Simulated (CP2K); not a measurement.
# A workflow on C2H4Al2 (SMILES C=[C]1[AlH][AlH]1)

We compute a geometry optimisation (PM6), then a structure relaxation (PM6), then a structure relaxation (PM6), then a structure relaxation (PM6), then a structure relaxation (PM6), then a geometry optimisation (PM6) of C2H4Al2. 

Program for the calculation: CP2K 2026.2.

1 further run of the same task is left out (it didn't finish).

## (1) Starting point

The species is C2H4Al2 (8 atoms), meant as a singlet with charge 0. As SMILES, `C=[C]1[AlH][AlH]1`. The run starts from this shape.

Bond lengths: C1–C2 1.337 Å, C2–Al3 2.098 Å, C2–Al4 2.098 Å, Al3–Al4 2.496 Å, C1–H5 1.083 Å, C1–H6 1.083 Å, Al3–H7 1.633 Å, Al4–H8 1.633 Å. Some angles: C1–C2–Al3 143.5°, C1–C2–Al4 143.5°, Al3–C2–Al4 73.0°, C2–Al3–Al4 53.5°, C2–Al4–Al3 53.5°, C2–C1–H5 123.0°, C2–C1–H6 123.1°, C2–Al3–H7 152.1°, Al4–Al3–H7 154.4°, C2–Al4–H8 152.1°.

## (2) A structure relaxation at PM6 (held atoms (5, 1), held value 1.0833 angstrom, restraint k 0.5 a.u.) (run 1)

molecule.inp reads:

```
&GLOBAL
  PROJECT molecule
  RUN_TYPE GEO_OPT
  PRINT_LEVEL LOW
&END GLOBAL
&FORCE_EVAL
  METHOD QS
  &DFT
    &QS
      METHOD PM6
      EPS_DEFAULT 1.0E-10
      &SE
        &COULOMB
          CUTOFF [angstrom] 50
          RC_RANGE [angstrom] 0
        &END COULOMB
        &EXCHANGE
          CUTOFF [angstrom] 50
          RC_RANGE [angstrom] 0
        &END EXCHANGE
      &END SE
    &END QS
    &POISSON
      PERIODIC NONE
      POISSON_SOLVER ANALYTIC
    &END POISSON
    &SCF
      SCF_GUESS ATOMIC
      EPS_SCF 1.0E-06
      MAX_SCF 100
      ADDED_MOS 2
      &DIAGONALIZATION
        ALGORITHM STANDARD
      &END DIAGONALIZATION
      &MIXING
        METHOD DIRECT_P_MIXING
        ALPHA 0.4
      &END MIXING
    &END SCF
    &PRINT
      &MOMENTS
        PERIODIC F
        REFERENCE COM
        MAX_MOMENT 1
      &END MOMENTS
      &MULLIKEN OFF
      &END MULLIKEN
      &HIRSHFELD OFF
      &END HIRSHFELD
    &END PRINT
  &END DFT
  &SUBSYS
    &CELL
      ABC 15.2 15.1 10.8
      PERIODIC NONE
    &END CELL
    &COORD
      C     -0.497481     1.616073    -0.236084
      C     -0.107991     0.352133    -0.040924
      Al     1.576959    -0.886977     0.120906
      Al    -0.810391    -1.604047     0.245226
      H      0.199060     2.435460    -0.366370
      H     -1.538211     1.914073    -0.276304
      H      3.191709    -1.131427     0.141356
      H     -2.013861    -2.695547     0.412226
    &END COORD
    &TOPOLOGY
      &CENTER_COORDINATES
      &END CENTER_COORDINATES
    &END TOPOLOGY
    &COLVAR
      &DISTANCE
        ATOMS 5 1
      &END DISTANCE
    &END COLVAR
  &END SUBSYS
&END FORCE_EVAL
&MOTION
  &GEO_OPT
    OPTIMIZER LBFGS
    MAX_ITER 100
    MAX_FORCE 0.001
    RMS_FORCE 6.7E-04
  &END GEO_OPT
  &CONSTRAINT
    &COLLECTIVE
      COLVAR 1
      INTERMOLECULAR T
      TARGET [angstrom] 1.0833
      &RESTRAINT
        K 0.5
      &END RESTRAINT
    &END COLLECTIVE
  &END CONSTRAINT
  &PRINT
    &TRAJECTORY
      &EACH
        GEO_OPT 1
      &END EACH
    &END TRAJECTORY
    &FORCES ON
      &EACH
        GEO_OPT 1
      &END EACH
    &END FORCES
    &RESTART OFF
    &END RESTART
    &RESTART_HISTORY OFF
    &END RESTART_HISTORY
  &END PRINT
&END MOTION
```

Run with:

```sh
$ OMP_NUM_THREADS=1 cp2k.psmp molecule.inp > molecule.out
```

What it wrote (excerpt; [...] marks lines left out):

```text
CP2K| version string:                                       CP2K version 2026.2
[...]
 GLOBAL| Method name                                                        CP2K
[...]
 GLOBAL| Run type                                                        GEO_OPT
[...]
                             - Atoms:                                          8
[...]
                             - Spherical basis functions:                     30
[...]
 Number of electrons:                                                         18
[...]
     1 P_Mix/Diag. 0.40E+00    0.0     0.90978186        -9.6189720707 -9.62E+00
[...]
  *** SCF run converged in    17 steps ***
[...]
 ENERGY| Total FORCE_EVAL ( QS ) energy [hartree]            -14.472704976467369
[...]
 OPT| Step number                                                              1
[...]
 OPT| Total energy [hartree]                                      -14.5026991886
[...]
 OPT| Step number                                                             12
[...]
 OPT| Total energy [hartree]                                      -14.5375519534
[...]
 OPT| Step number                                                             13
[...]
     8 DIIS/Diag.  0.13E-06    0.0     0.00000038       -14.5375560269 -1.38E-12
  *** SCF run converged in     8 steps ***
  Core-core repulsion energy [eV]:                            775.50534384055334
  Core Hamiltonian energy [eV]:                              -637.71271860902857
  Two-electron integral energy [eV]:                        -1066.75928523270977
  Electronic energy [eV]:                                   -1171.09236122538346
  Total energy [eV]:                                         -395.58701738483001
  Atomic reference energy [eV]:                               402.26747463873284
  Heat of formation [kcal/mol]:                               154.05501624833292
[...]
 ENERGY| Total FORCE_EVAL ( QS ) energy [hartree]            -14.537555347991313
[...]
```

Wall time 1.1 s (1 thread of Arm Neoverse N1, shared host); peak memory 0.14 GiB.

Steps, from the record of the run:

```csv
step,energy from the first frame kept (eV)
1,0.0000
2,-0.2317
3,-0.4418
4,-0.8840
5,-0.9315
6,-0.9413
7,-0.9449
8,-0.9458
9,-0.9475
10,-0.9478
11,-0.9481
12,-0.9484
13,-0.9485
14,-0.9485
```

After the run. Bond lengths: C1–C2 1.306 Å, C2–Al3 1.943 Å, C2–Al4 1.943 Å, Al3–Al4 2.064 Å, C1–H5 1.084 Å, C1–H6 1.086 Å, Al3–H7 1.559 Å, Al4–H8 1.559 Å. Some angles: C1–C2–Al3 147.9°, C1–C2–Al4 147.9°, Al3–C2–Al4 64.2°, C2–Al3–Al4 57.9°, C2–Al4–Al3 57.9°, C2–C1–H5 123.6°, C2–C1–H6 123.6°, C2–Al3–H7 143.0°, Al4–Al3–H7 159.1°, C2–Al4–H8 143.0°.

## (3) A structure relaxation at PM6 (held atoms (5, 1), held value 1.3541 angstrom, restraint k 0.5 a.u.) (run 2)

run.inp reads:

```
&GLOBAL
 PROJECT_NAME run
 RUN_TYPE GEO_OPT
 PRINT_LEVEL LOW
&END

&FORCE_EVAL
 METHOD QS
 &DFT
  ! Quickstep
  &QS
   METHOD PM6
   EPS_DEFAULT 1.0E-10
   &SE
    &COULOMB
     CUTOFF [angstrom] 50
     RC_RANGE [angstrom] 0
    &END
    &EXCHANGE
     CUTOFF [angstrom] 50
     RC_RANGE [angstrom] 0
    &END
   &END
  &END
  &POISSON
   PERIODIC NONE
   POISSON_SOLVER ANALYTIC
  &END
  ! SCF settings
  &SCF
   SCF_GUESS ATOMIC
   EPS_SCF 1.0E-06
   MAX_SCF 100
   ADDED_MOS 2
   &DIAGONALIZATION
    ALGORITHM STANDARD
   &END
   &MIXING
    METHOD DIRECT_P_MIXING
    ALPHA 0.4
   &END
  &END
  ! extra output
  &PRINT
   &MOMENTS
    PERIODIC F
    REFERENCE COM
    MAX_MOMENT 1
   &END
   &MULLIKEN OFF
   &END
   &HIRSHFELD OFF
   &END
  &END
 &END
 &SUBSYS
  ! box in angstrom
  &CELL
   ABC 15.2 15.3 10.8
   PERIODIC NONE
  &END
  &COORD
   C     -0.671601     1.411245    -0.203516
   C     -0.282111     0.147305    -0.008356
   Al     1.402839    -1.091805     0.153474
   Al    -0.984511    -1.808875     0.277794
   H      0.199060     2.435460    -0.366370
   H     -1.712331     1.709245    -0.243736
   H      3.017589    -1.336255     0.173924
   H     -2.187981    -2.900375     0.444794
  &END
  &TOPOLOGY
   &CENTER_COORDINATES
   &END
  &END
  &COLVAR
   &DISTANCE
    ATOMS 5 1
   &END
  &END
 &END
&END

! ionic moves
&MOTION
 &GEO_OPT
  OPTIMIZER LBFGS
  MAX_ITER 100
  MAX_FORCE 0.001
  RMS_FORCE 6.7E-04
 &END
 &CONSTRAINT
  &COLLECTIVE
   COLVAR 1
   INTERMOLECULAR T
   TARGET [angstrom] 1.3541
   &RESTRAINT
    K 0.5
   &END
  &END
 &END
 &PRINT
  &TRAJECTORY
   &EACH
    GEO_OPT 1
   &END
  &END
  &FORCES ON
   &EACH
    GEO_OPT 1
   &END
  &END
  &RESTART OFF
  &END
  &RESTART_HISTORY OFF
  &END
 &END
&END
```

Run with:

```sh
$ OMP_NUM_THREADS=1 cp2k.psmp -i run.inp -o run.out
```

What it wrote (excerpt; [...] marks lines left out):

```text
[...]
 GLOBAL| Run type                                                        GEO_OPT
[...]
                             - Atoms:                                          8
[...]
                             - Spherical basis functions:                     30
[...]
 Number of electrons:                                                         18
[...]
  *** SCF run converged in    17 steps ***
[...]
 ENERGY| Total FORCE_EVAL ( QS ) energy [hartree]            -14.443713491062775
[...]
  *** SCF run converged in     8 steps ***
  Core-core repulsion energy [eV]:                            767.90422857046326
  Core Hamiltonian energy [eV]:                              -635.75776657141375
  Two-electron integral energy [eV]:                        -1054.42215706896445
  Electronic energy [eV]:                                   -1162.96884510589598
  Total energy [eV]:                                         -395.06461653543283
  Atomic reference energy [eV]:                               402.26747463873284
  Heat of formation [kcal/mol]:                               166.10186697775080
[...]
 ENERGY| Total FORCE_EVAL ( QS ) energy [hartree]            -14.515061884966586
[...]
```

It took 1.1 s on 1 thread of Arm Neoverse N1, shared host; peak memory 0.14 GiB.

Step by step:

```csv
step,energy from the first frame kept (eV)
1,0.0000
2,-0.4046
3,-0.9428
4,-1.2688
5,-1.4304
6,-1.4878
7,-1.4918
8,-1.5054
9,-1.5070
10,-1.5089
11,-1.5111
12,-1.5119
13,-1.5139
14,-1.5146
15,-1.5150
16,-1.5151
17,-1.5152
18,-1.5152
```

After the run. Bond lengths: C1–C2 1.298 Å, C2–Al3 1.942 Å, C2–Al4 1.942 Å, Al3–Al4 2.062 Å, C1–H6 1.073 Å, Al3–H7 1.558 Å, Al4–H8 1.558 Å. Angles: C1–C2–Al3 150.0°, C1–C2–Al4 145.8°, Al3–C2–Al4 64.1°, C2–Al3–Al4 58.0°, C2–Al4–Al3 57.9°, C2–C1–H6 128.1°, C2–Al3–H7 142.8°, Al4–Al3–H7 159.3°, C2–Al4–H8 143.4°, Al3–Al4–H8 158.7°. A long bond or contact: C1–H5 1.311 Å.

## (4) A structure relaxation at PM6 (held atoms (5, 1), held value 1.6249 angstrom, restraint k 0.5 a.u.) (run 3)

job.inp reads:

```
&GLOBAL
 PROJECT job
 RUN_TYPE GEO_OPT
 PRINT_LEVEL LOW
&END GLOBAL

&FORCE_EVAL
 METHOD QUICKSTEP
 &DFT
  &QS
   METHOD PM6
   EPS_DEFAULT 1.0E-10
   &SE
    &COULOMB
     CUTOFF [angstrom] 50
     RC_RANGE [angstrom] 0
    &END COULOMB
    &EXCHANGE
     CUTOFF [angstrom] 50
     RC_RANGE [angstrom] 0
    &END EXCHANGE
   &END SE
  &END QS
  &POISSON
   PERIODIC NONE
   POISSON_SOLVER ANALYTIC
  &END POISSON
  &SCF
   SCF_GUESS ATOMIC
   EPS_SCF 1.0E-06
   MAX_SCF 100
   ADDED_MOS 2
   &DIAGONALIZATION
    ALGORITHM STANDARD
   &END DIAGONALIZATION
   &MIXING
    METHOD DIRECT_P_MIXING
    ALPHA 0.4
   &END MIXING
  &END SCF
  &PRINT
   &MOMENTS
    PERIODIC F
    REFERENCE COM
    MAX_MOMENT 1
   &END MOMENTS
   &MULLIKEN OFF
   &END MULLIKEN
   &HIRSHFELD OFF
   &END HIRSHFELD
  &END PRINT
 &END DFT
 &SUBSYS
  &CELL
   ABC 15.2 15.5 10.8
   PERIODIC NONE
  &END CELL
  &COORD
   C     -0.845720     1.206418    -0.170947
   C     -0.456230    -0.057522     0.024213
   Al     1.228720    -1.296632     0.186043
   Al    -1.158630    -2.013702     0.310363
   H      0.199060     2.435460    -0.366370
   H     -1.886450     1.504418    -0.211167
   H      2.843470    -1.541082     0.206493
   H     -2.362100    -3.105202     0.477363
  &END COORD
  &TOPOLOGY
   &CENTER_COORDINATES
   &END CENTER_COORDINATES
  &END TOPOLOGY
  &COLVAR
   &DISTANCE
    ATOMS 5 1
   &END DISTANCE
  &END COLVAR
 &END SUBSYS
&END FORCE_EVAL

&MOTION
 &GEO_OPT
  OPTIMIZER LBFGS
  MAX_ITER 100
  MAX_FORCE 0.001
  RMS_FORCE 6.7E-04
 &END GEO_OPT
 &CONSTRAINT
  &COLLECTIVE
   COLVAR 1
   INTERMOLECULAR T
   TARGET [angstrom] 1.6249
   &RESTRAINT
    K 0.5
   &END RESTRAINT
  &END COLLECTIVE
 &END CONSTRAINT
 &PRINT
  &TRAJECTORY
   &EACH
    GEO_OPT 1
   &END EACH
  &END TRAJECTORY
  &FORCES ON
   &EACH
    GEO_OPT 1
   &END EACH
  &END FORCES
  &RESTART OFF
  &END RESTART
  &RESTART_HISTORY OFF
  &END RESTART_HISTORY
 &END PRINT
&END MOTION
```

Run with:

```sh
$ OMP_NUM_THREADS=1 cp2k.psmp job.inp > job.out
```

What it wrote (excerpt; [...] marks lines left out):

```text
[...]
 GLOBAL| Run type                                                        GEO_OPT
[...]
                             - Atoms:                                          8
[...]
                             - Spherical basis functions:                     30
[...]
 Number of electrons:                                                         18
[...]
  *** SCF run converged in    18 steps ***
[...]
 ENERGY| Total FORCE_EVAL ( QS ) energy [hartree]            -14.385509021112261
[...]
  *** SCF run converged in     9 steps ***
  Core-core repulsion energy [eV]:                            760.86477786532384
  Core Hamiltonian energy [eV]:                              -633.50374412035569
  Two-electron integral energy [eV]:                        -1042.21012910278796
  Electronic energy [eV]:                                   -1154.60880867174956
  Total energy [eV]:                                         -393.74403080642577
  Atomic reference energy [eV]:                               402.26747463873284
  Heat of formation [kcal/mol]:                               196.55529976046088
[...]
 ENERGY| Total FORCE_EVAL ( QS ) energy [hartree]            -14.463556306441944
[...]
```

Wall time 1.1 s (1 thread of Arm Neoverse N1, shared host); peak memory 0.14 GiB.

The path in brief:

```csv
step,energy from the first frame kept (eV)
1,0.0000
2,-0.4172
3,-0.8663
4,-1.3382
5,-1.4982
6,-1.5803
7,-1.6000
8,-1.6095
9,-1.6128
10,-1.6147
11,-1.6180
12,-1.6210
13,-1.6216
14,-1.6246
15,-1.6251
16,-1.6252
17,-1.6252
```

After the run. Bond lengths: C1–C2 1.289 Å, C2–Al3 1.941 Å, C2–Al4 1.943 Å, Al3–Al4 2.060 Å, C1–H6 1.063 Å, Al3–H7 1.559 Å, Al4–H8 1.558 Å. Angles: C1–C2–Al3 151.9°, C1–C2–Al4 144.0°, Al3–C2–Al4 64.1°, C2–Al3–Al4 58.0°, C2–Al4–Al3 57.9°, C2–C1–H6 133.4°, C2–Al3–H7 142.8°, Al4–Al3–H7 159.2°, C2–Al4–H8 143.0°, Al3–Al4–H8 159.1°. A long bond or contact: C1–H5 1.566 Å.

## (5) A structure relaxation at PM6 (held atoms (5, 1), held value 1.8957 angstrom, restraint k 0.5 a.u.) (run 4)

mol.inp reads:

```
&global
 project_name mol
 run_type GEO_OPT
 print_level LOW
&end global
&force_eval
 method QUICKSTEP
 &dft
  ! Quickstep
  &qs
   method PM6
   eps_default 1.0E-10
   &se
    &coulomb
     cutoff [angstrom] 50
     rc_range [angstrom] 0
    &end coulomb
    &exchange
     cutoff [angstrom] 50
     rc_range [angstrom] 0
    &end exchange
   &end se
  &end qs
  ! cluster boundary conditions
  &poisson
   periodic NONE
   poisson_solver ANALYTIC
  &end poisson
  &scf
   scf_guess ATOMIC
   eps_scf 1.0E-06
   max_scf 100
   added_mos 2
   &diagonalization
    algorithm STANDARD
   &end diagonalization
   &mixing
    method DIRECT_P_MIXING
    alpha 0.4
   &end mixing
  &end scf
  &print
   &moments
    periodic F
    reference COM
    max_moment 1
   &end moments
   &mulliken OFF
   &end mulliken
   &hirshfeld OFF
   &end hirshfeld
  &end print
 &end dft
 &subsys
  &cell
   abc 15.2 15.7 10.9
   periodic NONE
  &end cell
  &coord
   C     -1.019839     1.001590    -0.138379
   C     -0.630349    -0.262350     0.056781
   Al     1.054601    -1.501460     0.218611
   Al    -1.332749    -2.218530     0.342931
   H      0.199060     2.435460    -0.366370
   H     -2.060569     1.299590    -0.178599
   H      2.669351    -1.745910     0.239061
   H     -2.536219    -3.310030     0.509931
  &end coord
  &topology
   &center_coordinates
   &end center_coordinates
  &end topology
  &colvar
   &distance
    atoms 5 1
   &end distance
  &end colvar
 &end subsys
&end force_eval
&motion
 &geo_opt
  optimizer LBFGS
  max_iter 100
  max_force 0.001
  rms_force 6.7E-04
 &end geo_opt
 &constraint
  &collective
   colvar 1
   intermolecular T
   target [angstrom] 1.8957
   &restraint
    k 0.5
   &end restraint
  &end collective
 &end constraint
 &print
  &trajectory
   &each
    geo_opt 1
   &end each
  &end trajectory
  &forces ON
   &each
    geo_opt 1
   &end each
  &end forces
  &restart OFF
  &end restart
  &restart_history OFF
  &end restart_history
 &end print
&end motion
```

Run with:

```sh
$ OMP_NUM_THREADS=1 cp2k.psmp -i mol.inp > mol.out 2>&1
```

What it wrote (excerpt; [...] marks lines left out):

```text
[...]
 GLOBAL| Run type                                                        GEO_OPT
[...]
                             - Atoms:                                          8
[...]
                             - Spherical basis functions:                     30
[...]
 Number of electrons:                                                         18
[...]
  *** SCF run converged in    18 steps ***
[...]
 ENERGY| Total FORCE_EVAL ( QS ) energy [hartree]            -14.325929808511491
[...]
  *** SCF run converged in     8 steps ***
  Core-core repulsion energy [eV]:                            755.23013967818827
  Core Hamiltonian energy [eV]:                              -631.40522645018063
  Two-electron integral energy [eV]:                        -1032.03903549808160
  Electronic energy [eV]:                                   -1147.42474419922132
  Total energy [eV]:                                         -392.19460452103311
  Atomic reference energy [eV]:                               402.26747463873284
  Heat of formation [kcal/mol]:                               232.28592155768996
[...]
 ENERGY| Total FORCE_EVAL ( QS ) energy [hartree]            -14.407615616241827
[...]
```

Run time: 1.8 s. Hardware: 1 thread of Arm Neoverse N1, shared host; peak memory 0.14 GiB.

Steps, from the record of the run:

```csv
step,energy from the first frame kept (eV)
1,0.0000
3,-0.9778
5,-1.5222
7,-1.5788
9,-1.5845
11,-1.5884
13,-1.5947
15,-1.5982
17,-1.5988
19,-1.6011
21,-1.6022
23,-1.6042
25,-1.6059
27,-1.6064
29,-1.6069
31,-1.6074
33,-1.6075
35,-1.6075
```

After the run. Bond lengths: C1–C2 1.279 Å, C2–Al3 1.941 Å, C2–Al4 1.948 Å, Al3–Al4 2.058 Å, C1–H6 1.052 Å, Al3–H7 1.558 Å, Al4–H8 1.558 Å. Angles: C1–C2–Al3 149.1°, C1–C2–Al4 147.0°, Al3–C2–Al4 63.9°, C2–Al3–Al4 58.2°, C2–Al4–Al3 57.9°, C2–C1–H6 140.7°, C2–Al3–H7 141.7°, Al4–Al3–H7 160.1°, C2–Al4–H8 141.5°, Al3–Al4–H8 160.6°. A long bond or contact: C1–H5 1.841 Å.

[end of part 1 of 3]
